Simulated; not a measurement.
# Si3Sn: a response run at many settings, part 2 of 4

Aim: for Si3Sn, find the equilibrium cell, tighten the relaxation for response calculations and vary one setting at a time.

DFT LDA, scalar-relativistic, plane waves, PAW. The steps go on from the part before. This is a trial structure built by rule; it need not be a known or stable form of this composition.

**3. Coarse relaxation**

Input file input.yaml:

```yaml
crystal:
  lattice:
    - [3.3915564296, 0.0, 0.0]
    - [0.0, 3.3915564296, 0.0]
    - [0.0, 0.0, 3.3915564296]
  atoms:
    - { symbol: Si, position: [0.0, 0.5, 0.5] }
    - { symbol: Si, position: [0.5, 0.0, 0.5] }
    - { symbol: Si, position: [0.5, 0.5, 0.0] }
    - { symbol: Sn, position: [0.0, 0.0, 0.0] }
basis:
  ecutwfc: 420
kpoints:
  mp_grid: { grid: [6, 6, 6] }
hamiltonian:
  xc: lda
scf:
  occupations: { method: gaussian, width: 0.1 }
output:
  forces: true
  stress: true
  eigenvalues: true
relax:
  adjacent_minimum: "off"
  f_tol: 0.05
  max_steps: 80
  cell: { stress_tol: 0.5 }
```

Launch:

```bash
$ dft run input.yaml --threads 1 --pin off --max-ram 2560MiB --backend cpu --events-out ev --progress --plain --runs-dir out
```

Log:

```text
Warning: RAYON_NUM_THREADS=1 ignored (pool sized by the plan → 1); use --threads N
Engine: dft, aarch64-unknown-linux-gnu
Pseudopotentials: kind: paw
Pseudopotential: Si, paw, valence charge 4, recommended cutoff 420 eV (normal), Si.paw
Pseudopotential: Sn, paw, valence charge 14, recommended cutoff 420 eV (normal), Sn.paw
Functional definition: SPW92
  exchange = slater_x
  correlation = pw_c
Crystal: 4 atoms, lattice volume = 39.012 Å³
Basis set: ecut = 420 eV, 751 PW (Γ)
Bands: 17, of which v1, the nominal top of the filled ones, is band 13 counted from 1 (12 counted from 0)
Symmetry: 48 space group operations
Space group: Pm-3m (ITA 221), of the structure as read, at distance tolerance 3.4e-5 Å
k-points: 20 of 216
Non-local potential: Si, projectors of the file, l = 0: 2, l = 1: 2, l = 2: 2
Non-local potential: Sn, projectors of the file, l = 0: 2, l = 1: 2, l = 2: 2, l = 3: 2
PAW form: soft (Blöchl's): semilocal exchange-correlation on the pseudo side does not see the compensation charge
PAW frozen core: Si, regenerated for the run's functional, and the local potential with it (the file was generated under x = pbe(κ = 0.804, μ = 0.2195149727645171), c = pbe(β = 0.06672455060314922))
PAW frozen core: Sn, regenerated for the run's functional, and the local potential with it (the file was generated under x = pbe(κ = 0.804, μ = 0.2195149727645171), c = pbe(β = 0.06672455060314922))
PAW one-centre angular grid: Si, 110 points (default); XC on 64 Gauss nodes
PAW one-centre angular grid: Sn, 590 points (default); XC on 64 Gauss nodes
Initial density: superposition of atomic densities (neutral atoms: chi_scale 0, normalization atom), corrected by the library's trained network
Initial wavefunctions: pseudopotential atomic-orbital guess
Functional: x = slater, c = lda
SCF iter   1: F=—  HF=-7693.833686 eV  |F-HF|=—  |Δ(HF+E_count)|=         —  Δρ=6.96e-3  dr2=1.58e-2  ethr=1.77e-3  ⟨swp⟩=7.5  Hψ=2203  notcnv=0
preconditioner: auto → none  [insulator: Δε(μ)=0.125 eV  Ē_g=16.812 eV  σ=0.100 eV  W_gap=0.54  n_scr=6 (ndim 8)  ℏωp=30.3 eV  f_vac=0.000  D(μ)=1.01/eV (n_scr^D=6)  ε∞_Penn≈4.3]
SCF iter   2: F=—  HF=-7693.827212 eV  |F-HF|=—  |Δ(HF+E_count)|=   6.47e-3  Δρ=2.75e-3  dr2=1.19e-3  ethr=6.06e-5  ⟨swp⟩=2.3  Hψ=743  notcnv=0
SCF iter   3: F=—  HF=-7693.827244 eV  |F-HF|=—  |Δ(HF+E_count)|=   3.22e-5  Δρ=8.54e-4  dr2=1.31e-4  ethr=4.58e-6  ⟨swp⟩=2.1  Hψ=455  notcnv=0
SCF iter   4: F=—  HF=-7693.827279 eV  |F-HF|=—  |Δ(HF+E_count)|=   3.51e-5  Δρ=2.20e-4  dr2=2.28e-5  ethr=5.03e-7  ⟨swp⟩=2.0  Hψ=586  notcnv=0
SCF iter   5: F=—  HF=-7693.827277 eV  |F-HF|=—  |Δ(HF+E_count)|=   2.44e-6  Δρ=2.51e-5  dr2=1.02e-7  ethr=8.76e-8  ⟨swp⟩=2.0  Hψ=600  notcnv=0
SCF iter   6: F=-7693.827277 eV  HF=-7693.827277 eV  |F-HF|=4.22e-9  |Δ(HF+E_count)|=   4.50e-8  Δρ=4.34e-6  dr2=3.89e-9  ethr=3.85e-10  ⟨swp⟩=7.5  Hψ=1774  notcnv=0
SCF 1 converged in 6 iterations: F = -7693.827277 eV  dr2 = 3.89e-9
relax step   1: F+E_penalty+E_count = -7693.82727692 eV  Δ(F+E_penalty+E_count) = +0.000e0 eV  max|allowed force component| = 1.660e-30 eV/Å  Δτ_max = 0.0000 Å  P = +164.347 GPa  Ω = 39.012 Å³  (6 SCF iters, dr2 threshold 1.00e-7 eV, accepted)
Crystal: 4 atoms, lattice volume = 45.150 Å³
Basis set: ecut = 420 eV, 895 PW (Γ)
Initial density: handed on by an earlier stage of this run
Initial wavefunctions: those handed on with the density
iter 1 solved again at ethr=4.14e-4 eV; its pass at ethr=3.10e-3 eV (dr2=1.08e-1 eV) is discarded
SCF iter   1: F=—  HF=-7698.568409 eV  |F-HF|=—  |Δ(HF+E_count)|=         —  Δρ=1.24e-2  dr2=1.09e-1  ethr=4.14e-4  ⟨swp⟩=1.0  Hψ=2556  notcnv=0
preconditioner: auto → none  [insulator: Δε(μ)=0.232 eV  Ē_g=16.117 eV  σ=0.100 eV  W_gap=0.86  n_scr=6 (ndim 8)  ℏωp=28.2 eV  f_vac=0.000  D(μ)=0.90/eV (n_scr^D=6)  ε∞_Penn≈4.1]
SCF iter   2: F=—  HF=-7698.523048 eV  |F-HF|=—  |Δ(HF+E_count)|=   4.54e-2  Δρ=5.20e-3  dr2=7.72e-3  ethr=4.14e-4  ⟨swp⟩=2.6  Hψ=627  notcnv=0
SCF iter   3: F=—  HF=-7698.519132 eV  |F-HF|=—  |Δ(HF+E_count)|=   3.92e-3  Δρ=2.01e-3  dr2=1.27e-3  ethr=2.97e-5  ⟨swp⟩=2.0  Hψ=607  notcnv=0
SCF iter   4: F=—  HF=-7698.518492 eV  |F-HF|=—  |Δ(HF+E_count)|=   6.40e-4  Δρ=1.13e-4  dr2=3.30e-6  ethr=4.88e-6  ⟨swp⟩=2.2  Hψ=520  notcnv=0
SCF iter   5: F=—  HF=-7698.518499 eV  |F-HF|=—  |Δ(HF+E_count)|=   6.50e-6  Δρ=1.97e-5  dr2=7.39e-8  ethr=1.54e-9  ⟨swp⟩=7.5  Hψ=1988  notcnv=0
SCF iter   6: F=-7698.518499 eV  HF=-7698.518499 eV  |F-HF|=1.43e-10  |Δ(HF+E_count)|=   2.69e-7  Δρ=3.72e-6  dr2=3.40e-9  ethr=2.84e-10  ⟨swp⟩=2.0  Hψ=1185  notcnv=0
SCF 2 converged in 6 iterations: F = -7698.518499 eV  dr2 = 3.40e-9
relax step   2: F+E_penalty+E_count = -7698.51849879 eV  Δ(F+E_penalty+E_count) = -4.691e0 eV  max|allowed force component| = 3.369e-31 eV/Å  Δτ_max = 0.0000 Å  P = +88.817 GPa  Ω = 45.150 Å³  energy of the carried Pulay correction = -1.084e-2 eV  (6 SCF iters, dr2 threshold 4.00e-7 eV, accepted)
Crystal: 4 atoms, lattice volume = 51.736 Å³
Basis set: ecut = 420 eV, 1021 PW (Γ)
iter 1 solved again at ethr=2.64e-4 eV; its pass at ethr=3.10e-3 eV (dr2=6.85e-2 eV) is discarded
SCF iter   1: F=—  HF=-7701.229231 eV  |F-HF|=—  |Δ(HF+E_count)|=         —  Δρ=9.36e-3  dr2=7.15e-2  ethr=2.64e-4  ⟨swp⟩=1.0  Hψ=2525  notcnv=0
preconditioner: auto → Kerker (q_TF=auto, 2.433 Å⁻¹)  [metal: Δε(μ)=0.078 eV  Ē_g=15.272 eV  σ=0.100 eV  W_gap=0.41  n_scr=18 (ndim 8)  ℏωp=26.3 eV  f_vac=0.000  D(μ)=2.41/eV (n_scr^D=18)]
SCF iter   2: F=—  HF=-7701.210012 eV  |F-HF|=—  |Δ(HF+E_count)|=   1.92e-2  Δρ=5.94e-3  dr2=2.75e-2  ethr=2.64e-4  ⟨swp⟩=1.1  Hψ=355  notcnv=0
SCF iter   3: F=—  HF=-7701.199298 eV  |F-HF|=—  |Δ(HF+E_count)|=   1.07e-2  Δρ=6.38e-4  dr2=2.31e-4  ethr=1.06e-4  ⟨swp⟩=2.2  Hψ=530  notcnv=0
SCF iter   4: F=—  HF=-7701.199192 eV  |F-HF|=—  |Δ(HF+E_count)|=   1.07e-4  Δρ=1.43e-4  dr2=7.94e-6  ethr=8.87e-7  ⟨swp⟩=2.0  Hψ=609  notcnv=0
SCF iter   5: F=-7701.199184 eV  HF=-7701.199184 eV  |F-HF|=1.72e-7  |Δ(HF+E_count)|=   7.70e-6  Δρ=2.55e-5  dr2=3.41e-7  ethr=1.54e-9  ⟨swp⟩=7.3  Hψ=1950  notcnv=0
SCF 3 converged in 5 iterations: F = -7701.199184 eV  dr2 = 3.41e-7
relax step   3: F+E_penalty+E_count = -7701.19918370 eV  Δ(F+E_penalty+E_count) = -2.681e0 eV  max|allowed force component| = 7.971e-31 eV/Å  Δτ_max = 0.0000 Å  P = +46.313 GPa  Ω = 51.736 Å³  energy of the carried Pulay correction = -2.086e-2 eV  (5 SCF iters, dr2 threshold 4.00e-7 eV, accepted)
Crystal: 4 atoms, lattice volume = 58.933 Å³
Basis set: ecut = 420 eV, 1189 PW (Γ)
iter 1 solved again at ethr=1.55e-4 eV; its pass at ethr=3.10e-3 eV (dr2=4.03e-2 eV) is discarded
SCF iter   1: F=—  HF=-7702.632612 eV  |F-HF|=—  |Δ(HF+E_count)|=         —  Δρ=6.68e-3  dr2=4.35e-2  ethr=1.55e-4  ⟨swp⟩=1.4  Hψ=2437  notcnv=0
preconditioner: auto → Kerker (q_TF=auto, 2.380 Å⁻¹)  [metal: Δε(μ)=0.063 eV  Ē_g=14.549 eV  σ=0.100 eV  W_gap=0.35  n_scr=18 (ndim 8)  ℏωp=24.7 eV  f_vac=0.000  D(μ)=1.77/eV (n_scr^D=18)]
SCF iter   2: F=—  HF=-7702.620945 eV  |F-HF|=—  |Δ(HF+E_count)|=   1.17e-2  Δρ=4.20e-3  dr2=1.63e-2  ethr=1.55e-4  ⟨swp⟩=1.1  Hψ=355  notcnv=0
SCF iter   3: F=—  HF=-7702.614819 eV  |F-HF|=—  |Δ(HF+E_count)|=   6.13e-3  Δρ=5.21e-4  dr2=1.49e-4  ethr=6.25e-5  ⟨swp⟩=2.2  Hψ=500  notcnv=0
SCF iter   4: F=—  HF=-7702.614754 eV  |F-HF|=—  |Δ(HF+E_count)|=   6.51e-5  Δρ=1.17e-4  dr2=6.47e-6  ethr=5.72e-7  ⟨swp⟩=2.0  Hψ=601  notcnv=0
SCF iter   5: F=-7702.614748 eV  HF=-7702.614748 eV  |F-HF|=1.53e-7  |Δ(HF+E_count)|=   6.17e-6  Δρ=2.02e-5  dr2=2.48e-7  ethr=1.54e-9  ⟨swp⟩=7.5  Hψ=1913  notcnv=0
SCF 4 converged in 5 iterations: F = -7702.614748 eV  dr2 = 2.48e-7
relax step   4: F+E_penalty+E_count = -7702.61474753 eV  Δ(F+E_penalty+E_count) = -1.416e0 eV  max|allowed force component| = 1.578e-30 eV/Å  Δτ_max = 0.0000 Å  P = +19.380 GPa  Ω = 58.933 Å³  energy of the carried Pulay correction = -3.030e-2 eV  (5 SCF iters, dr2 threshold 4.00e-7 eV, accepted)
Crystal: 4 atoms, lattice volume = 66.978 Å³
Basis set: ecut = 420 eV, 1357 PW (Γ)
iter 1 solved again at ethr=9.66e-5 eV; its pass at ethr=3.10e-3 eV (dr2=2.51e-2 eV) is discarded
SCF iter   1: F=—  HF=-7703.114947 eV  |F-HF|=—  |Δ(HF+E_count)|=         —  Δρ=5.23e-3  dr2=2.74e-2  ethr=9.66e-5  ⟨swp⟩=1.5  Hψ=2418  notcnv=0
preconditioner: auto → Kerker (q_TF=auto, 2.330 Å⁻¹)  [metal: Δε(μ)=0.024 eV  Ē_g=13.947 eV  σ=0.100 eV  W_gap=0.13  n_scr=18 (ndim 8)  ℏωp=23.1 eV  f_vac=0.000  D(μ)=2.71/eV (n_scr^D=26)]
SCF iter   2: F=—  HF=-7703.108251 eV  |F-HF|=—  |Δ(HF+E_count)|=   6.70e-3  Δρ=3.21e-3  dr2=1.04e-2  ethr=9.66e-5  ⟨swp⟩=1.1  Hψ=341  notcnv=0
SCF iter   3: F=—  HF=-7703.104627 eV  |F-HF|=—  |Δ(HF+E_count)|=   3.62e-3  Δρ=3.55e-4  dr2=6.32e-5  ethr=4.01e-5  ⟨swp⟩=2.1  Hψ=482  notcnv=0
SCF iter   4: F=—  HF=-7703.104602 eV  |F-HF|=—  |Δ(HF+E_count)|=   2.55e-5  Δρ=8.24e-5  dr2=3.78e-6  ethr=2.43e-7  ⟨swp⟩=2.1  Hψ=600  notcnv=0
SCF iter   5: F=-7703.104600 eV  HF=-7703.104600 eV  |F-HF|=1.46e-7  |Δ(HF+E_count)|=   1.97e-6  Δρ=1.65e-5  dr2=2.23e-7  ethr=1.54e-9  ⟨swp⟩=7.2  Hψ=1766  notcnv=0
SCF 5 converged in 5 iterations: F = -7703.104600 eV  dr2 = 2.23e-7
relax step   5: F+E_penalty+E_count = -7703.10459965 eV  Δ(F+E_penalty+E_count) = -4.899e-1 eV  max|allowed force component| = 1.348e-30 eV/Å  Δτ_max = 0.0000 Å  P = +2.225 GPa  Ω = 66.978 Å³  energy of the carried Pulay correction = -3.938e-2 eV  (5 SCF iters, dr2 threshold 4.00e-7 eV, accepted)
Crystal: 4 atoms, lattice volume = 68.504 Å³
iter 1 solved again at ethr=1.65e-6 eV; its pass at ethr=3.10e-3 eV (dr2=4.29e-4 eV) is discarded
SCF iter   1: F=—  HF=-7703.113411 eV  |F-HF|=—  |Δ(HF+E_count)|=         —  Δρ=8.24e-4  dr2=5.86e-4  ethr=1.65e-6  ⟨swp⟩=2.8  Hψ=2321  notcnv=0
preconditioner: auto → Kerker (q_TF=auto, 2.321 Å⁻¹)  [metal: Δε(μ)=0.024 eV  Ē_g=13.780 eV  σ=0.100 eV  W_gap=0.13  n_scr=18 (ndim 8)  ℏωp=22.9 eV  f_vac=0.000  D(μ)=2.86/eV (n_scr^D=26)]
SCF iter   2: F=—  HF=-7703.113272 eV  |F-HF|=—  |Δ(HF+E_count)|=   1.39e-4  Δρ=4.94e-4  dr2=2.27e-4  ethr=1.65e-6  ⟨swp⟩=1.1  Hψ=342  notcnv=0
SCF iter   3: F=—  HF=-7703.113191 eV  |F-HF|=—  |Δ(HF+E_count)|=   8.09e-5  Δρ=4.46e-5  dr2=1.30e-6  ethr=8.74e-7  ⟨swp⟩=2.1  Hψ=479  notcnv=0
SCF iter   4: F=-7703.113190 eV  HF=-7703.113190 eV  |F-HF|=2.05e-7  |Δ(HF+E_count)|=   6.93e-7  Δρ=1.56e-5  dr2=1.94e-7  ethr=1.54e-9  ⟨swp⟩=6.8  Hψ=1780  notcnv=0
SCF 6 converged in 4 iterations: F = -7703.113190 eV  dr2 = 1.94e-7
relax step   6: F+E_penalty+E_count = -7703.11319025 eV  Δ(F+E_penalty+E_count) = -8.591e-3 eV  max|allowed force component| = 1.044e-30 eV/Å  Δτ_max = 0.0000 Å  P = -0.061 GPa  Ω = 68.504 Å³  energy of the carried Pulay correction = -4.096e-2 eV  (4 SCF iters, dr2 threshold 4.00e-7 eV, accepted)
Initial wavefunctions: pseudopotential atomic-orbital guess (no wavefunctions were taken with the density)
iter 1 solved again at ethr=3.08e-6 eV; its pass at ethr=3.10e-3 eV (dr2=8.01e-4 eV) is discarded
SCF iter   1: F=—  HF=-7703.247159 eV  |F-HF|=—  |Δ(HF+E_count)|=         —  Δρ=1.78e-3  dr2=5.99e-4  ethr=3.08e-6  ⟨swp⟩=2.2  Hψ=2692  notcnv=0
preconditioner: auto → Kerker (q_TF=auto, 2.321 Å⁻¹)  [metal: Δε(μ)=0.023 eV  Ē_g=13.758 eV  σ=0.100 eV  W_gap=0.13  n_scr=18 (ndim 8)  ℏωp=22.9 eV  f_vac=0.000  D(μ)=2.93/eV (n_scr^D=26)]
SCF iter   2: F=—  HF=-7703.246829 eV  |F-HF|=—  |Δ(HF+E_count)|=   3.30e-4  Δρ=7.54e-4  dr2=9.15e-5  ethr=2.30e-6  ⟨swp⟩=2.0  Hψ=464  notcnv=0
SCF iter   3: F=—  HF=-7703.246846 eV  |F-HF|=—  |Δ(HF+E_count)|=   1.71e-5  Δρ=2.00e-4  dr2=1.24e-5  ethr=3.52e-7  ⟨swp⟩=2.2  Hψ=519  notcnv=0
SCF iter   4: F=—  HF=-7703.246843 eV  |F-HF|=—  |Δ(HF+E_count)|=   3.21e-6  Δρ=1.65e-5  dr2=1.20e-7  ethr=4.75e-8  ⟨swp⟩=2.0  Hψ=497  notcnv=0
SCF iter   5: F=—  HF=-7703.246846 eV  |F-HF|=—  |Δ(HF+E_count)|=   2.59e-6  Δρ=3.38e-6  dr2=5.23e-9  ethr=4.63e-10  ⟨swp⟩=2.2  Hψ=556  notcnv=0
SCF iter   6: F=-7703.246846 eV  HF=-7703.246846 eV  |F-HF|=1.56e-10  |Δ(HF+E_count)|=  6.73e-10  Δρ=6.66e-7  dr2=2.52e-10  ethr=1.54e-11  ⟨swp⟩=4.8  Hψ=1217  notcnv=0
SCF 7 converged in 6 iterations: F = -7703.246846 eV  dr2 = 2.52e-10
relax step   7: F+E_penalty+E_count = -7703.24684561 eV  Δ(F+E_penalty+E_count) = -1.337e-1 eV  max|allowed force component| = 5.547e-31 eV/Å  Δτ_max = 0.0000 Å  P = +1.935 GPa  Ω = 68.504 Å³  stress off target by 1.94e0 GPa  SCF on the basis re-selected at this cell (its energy is not comparable with the rows above)  (6 SCF iters)
basis re-selected at this cell: Δ(F+E_penalty+E_count) = -1.337e-1 eV, ΔP = +1.997 GPa vs the last step (what re-selecting the basis moved, of the pressure what is left beyond the Pulay correction that the steps carried, after the strain that the cell walked since its last selection, with what the two solves' SCF thresholds leave and, on support functions, any second-order correction that the steps lacked; it is no measure of the basis error at this ecutwfc). The dense FFT grid was sized anew with the basis: this SCF ran on 30×30×30 points, the steps before it on 24×24×24, so part of this shift can come from that change (see relax.cell in the input reference). This SCF's stress stands 1.94e0 GPa from its target on what of the cell is left free (relax.cell.stress_tol is 5.00e-1 GPa) and its largest allowed force component is 5.55e-31 eV/Å (relax.f_tol is 5.00e-2 eV/Å): not within both, so this SCF does not close the relaxation
Crystal: 4 atoms, lattice volume = 69.887 Å³
iter 1 solved again at ethr=9.98e-7 eV; its pass at ethr=3.10e-3 eV (dr2=2.60e-4 eV) is discarded
SCF iter   1: F=—  HF=-7703.256095 eV  |F-HF|=—  |Δ(HF+E_count)|=         —  Δρ=5.61e-4  dr2=3.60e-4  ethr=9.98e-7  ⟨swp⟩=2.5  Hψ=2341  notcnv=0
preconditioner: auto → Kerker (q_TF=auto, 2.314 Å⁻¹)  [metal: Δε(μ)=0.064 eV  Ē_g=13.676 eV  σ=0.100 eV  W_gap=0.34  n_scr=18 (ndim 8)  ℏωp=22.6 eV  f_vac=0.000  D(μ)=2.67/eV (n_scr^D=18)]
SCF iter   2: F=—  HF=-7703.256010 eV  |F-HF|=—  |Δ(HF+E_count)|=   8.45e-5  Δρ=3.51e-4  dr2=1.26e-4  ethr=9.98e-7  ⟨swp⟩=1.6  Hψ=404  notcnv=0
SCF iter   3: F=—  HF=-7703.255971 eV  |F-HF|=—  |Δ(HF+E_count)|=   3.99e-5  Δρ=4.94e-5  dr2=1.89e-6  ethr=4.83e-7  ⟨swp⟩=2.1  Hψ=468  notcnv=0
SCF iter   4: F=-7703.255970 eV  HF=-7703.255970 eV  |F-HF|=5.99e-8  |Δ(HF+E_count)|=   3.14e-7  Δρ=1.14e-5  dr2=1.00e-7  ethr=1.54e-9  ⟨swp⟩=7.0  Hψ=1848  notcnv=0
SCF 8 converged in 4 iterations: F = -7703.255970 eV  dr2 = 1.00e-7
relax step   8: F+E_penalty+E_count = -7703.25597017 eV  Δ(F+E_penalty+E_count) = -9.125e-3 eV  max|allowed force component| = 4.848e-30 eV/Å  Δτ_max = 0.0000 Å  P = +0.309 GPa  Ω = 69.887 Å³  energy of the carried Pulay correction = -4.573e-4 eV  (4 SCF iters, dr2 threshold 4.00e-7 eV, accepted)
iter 1 solved again at ethr=1.13e-7 eV; its pass at ethr=3.10e-3 eV (dr2=2.93e-5 eV) is discarded
SCF iter   1: F=—  HF=-7703.256447 eV  |F-HF|=—  |Δ(HF+E_count)|=         —  Δρ=2.32e-5  dr2=1.34e-7  ethr=1.13e-7  ⟨swp⟩=3.2  Hψ=2901  notcnv=0
preconditioner: auto → Kerker (q_TF=auto, 2.314 Å⁻¹)  [metal: Δε(μ)=0.053 eV  Ē_g=13.664 eV  σ=0.100 eV  W_gap=0.29  n_scr=18 (ndim 8)  ℏωp=22.6 eV  f_vac=0.000  D(μ)=2.70/eV (n_scr^D=26)]
SCF iter   2: F=—  HF=-7703.256446 eV  |F-HF|=—  |Δ(HF+E_count)|=   1.17e-6  Δρ=1.24e-5  dr2=4.51e-8  ethr=5.14e-10  ⟨swp⟩=2.0  Hψ=579  notcnv=0
SCF iter   3: F=—  HF=-7703.256446 eV  |F-HF|=—  |Δ(HF+E_count)|=   1.40e-8  Δρ=3.17e-6  dr2=5.36e-9  ethr=1.74e-10  ⟨swp⟩=1.1  Hψ=369  notcnv=0
SCF iter   4: F=-7703.256446 eV  HF=-7703.256446 eV  |F-HF|=4.55e-11  |Δ(HF+E_count)|=  6.54e-10  Δρ=6.27e-7  dr2=2.31e-10  ethr=1.54e-11  ⟨swp⟩=4.8  Hψ=1304  notcnv=0
SCF 9 converged in 4 iterations: F = -7703.256446 eV  dr2 = 2.31e-10
relax step   9: F+E_penalty+E_count = -7703.25644577 eV  Δ(F+E_penalty+E_count) = -4.756e-4 eV  max|allowed force component| = 2.136e-30 eV/Å  Δτ_max = 0.0000 Å  P = +0.305 GPa  Ω = 69.887 Å³  stress off target by 3.05e-1 GPa  SCF on the basis re-selected at this cell (its energy is not comparable with the rows above)  (4 SCF iters)
basis re-selected at this cell: Δ(F+E_penalty+E_count) = -4.756e-4 eV, ΔP = -0.003 GPa vs the last step (what re-selecting the basis moved, of the pressure what is left beyond the Pulay correction that the steps carried, after the strain that the cell walked since its last selection, with what the two solves' SCF thresholds leave and, on support functions, any second-order correction that the steps lacked; it is no measure of the basis error at this ecutwfc). This SCF's stress stands 3.05e-1 GPa from its target on what of the cell is left free (relax.cell.stress_tol is 5.00e-1 GPa) and its largest allowed force component is 2.14e-30 eV/Å (relax.f_tol is 5.00e-2 eV/Å): within both
SCF converged after 4 iterations
Free energy (F): -7703.256446 eV
Harris-Foulkes:  -7703.256446 eV  (|F-HF|=4.55e-11)
Internal energy: -7703.242929 eV  (E = F + TS)
E sigma→0 (E₀):  -7703.249687 eV
Entropy (-TS):   -0.013517 eV (-3.379 meV/atom)
Fermi energy:    10.655226 eV
--- Per-component energies (eV) ---
  E_band       = -20.671938
  E_kinetic    = 308.516048
  E_local      = -1059.535753  (includes V_loc(G=0)·N_el)
  E_nonlocal   = 52.913630
  E_hartree    = 641.031243
  E_xc         = -545.793829
  E_vxc        = -242.791119  (∫ρ·V_xc dr)
  E_paw        = -5451.096777  (= ΣΔE_a)
  E_vpaw       = -361.837071  (= ΣTr[D̂ρ^β])
  E_aug_tail   = 0.000020  (compensation charges beyond the density's cutoff)
  E_ewald      = -1649.955399
  E_core_change = 0.677890  (= ΣΔE_core)
  E_smearing   = -0.013517  (= −TS)
  E_closure    = -0.000000  (closes the sum)
  Σ components = -7703.256446   (vs F -7703.256446, Δ=0.00e0)
--- Forces (eV/Å), atoms counted from 1 ---
  atom   1  Si     0.00000000    -0.00000000    -0.00000000
  atom   2  Si    -0.00000000    -0.00000000     0.00000000
  atom   3  Si     0.00000000    -0.00000000     0.00000000
  atom   4  Sn    -0.00000000     0.00000000    -0.00000000
  max |Σ_I F_I| component: 2.04e-30 eV/Å
--- Stress (GPa, compression-positive) ---
        0.305279       0.000000       0.000000
        0.000000       0.305279      -0.000000
        0.000000      -0.000000       0.305279
  P = ⅓ Tr σ = 0.3053 GPa (3.053 kbar)
--- Band table (eV; the first three rows and the last of 20) ---
  k-point 0: bands = ["-10.7914", "-10.7914", "-10.7722", "-10.7722", "-10.7722", "-2.6107", "5.9709", "5.9709", "5.9709", "6.0439", "6.0439", "6.4798", "12.8299", "12.8299", "12.8299", "13.9524", "13.9524"]
  k-point 1: bands = ["-10.7907", "-10.7843", "-10.7750", "-10.7750", "-10.7720", "-2.3660", "3.4728", "6.1990", "6.2198", "6.2198", "6.5229", "9.0872", "11.7328", "11.7328", "11.8568", "12.5249", "13.6594"]
  k-point 2: bands = ["-10.7892", "-10.7804", "-10.7804", "-10.7715", "-10.7701", "-1.6323", "1.3086", "6.5910", "6.9581", "6.9581", "7.0800", "9.8006", "9.8006", "10.4706", "10.6793", "12.3590", "14.2850"]
  k-point 19: bands = ["-10.7981", "-10.7981", "-10.7981", "-10.7450", "-10.7450", "3.3681", "3.4949", "3.4949", "3.4949", "4.5222", "4.5222", "4.5222", "4.8097", "17.0722", "17.0722", "17.0722", "17.4896"]
--- Relaxed structure (7 steps of the walk, 7 accepted, 2 SCFs on fresh bases) ---
  F+E_penalty+E_count = -7703.25644577 eV   max|allowed force component| = 2.136e-30 eV/Å   (the final SCF, on the basis selected at the relaxed cell)
  cell:  # Å, volume = 69.8869 Å³
    - [4.119063983404991, 2.8307157828441556e-33, -5.135813185032629e-34]
    - [2.8307157828441556e-33, 4.119063983404991, 2.5679065925163143e-34]
    - [-5.135813185032629e-34, 2.5679065925163143e-34, 4.119063983404991]
  atoms:
    - { symbol: Si, position: [-3.5491263089024785e-36, 0.49999999999999994, 0.49999999999999994] }
    - { symbol: Si, position: [0.49999999999999994, 7.246132880675315e-36, 0.49999999999999994] }
    - { symbol: Si, position: [0.49999999999999994, 0.49999999999999994, 8.872815772255742e-36] }
    - { symbol: Sn, position: [-5.79690630454017e-35, 4.8800486747416015e-36, 4.140647360385949e-36] }
```

It took 19 s on 1 thread of Arm Neoverse N1, shared host; peak memory 0.32 GiB.

The steps of the relaxation:

| step | energy from step 1 (eV/cell) | largest force component (eV/Å) | pressure (GPa) | volume (Å³) |
| --- | --- | --- | --- | --- |
| 1 | 0.0000 | 0.0000 | 164.35 | 39.01 |
| 2 | -4.6912 | 0.0000 | 88.82 | 45.15 |
| 3 | -7.3719 | 0.0000 | 46.31 | 51.74 |
| 4 | -8.7875 | 0.0000 | 19.38 | 58.93 |
| 5 | -9.2773 | 0.0000 | 2.23 | 66.98 |
| 6 | -9.2859 | 0.0000 | -0.06 | 68.50 |
| 7 | -9.4196 | 0.0000 | 1.94 | 68.50 |
| 8 | -9.4287 | 0.0000 | 0.31 | 69.89 |
| 9 | -9.4292 | 0.0000 | 0.31 | 69.89 |

Step 1 is the start. Steps 7, 9 each repeat the geometry before them on a plane-wave basis chosen anew, so the energy can jump there without any move.

|  | before | after | change |
| --- | --- | --- | --- |
| a (Å) | 3.392 | 4.119 | +21.5 % |
| b (Å) | 3.392 | 4.119 | +21.5 % |
| c (Å) | 3.392 | 4.119 | +21.5 % |
| volume (Å³/atom) | 9.75 | 17.47 | +79.1 % |
| shortest distance (Å) | 2.398 | 2.913 | +21.5 % |
| space group (0.01 Å) | Pm-3m | Pm-3m | same |

The run keeps the 48 symmetry operations of the start, so it could not have lowered the symmetry.

(Continued in part 3 of 4.)
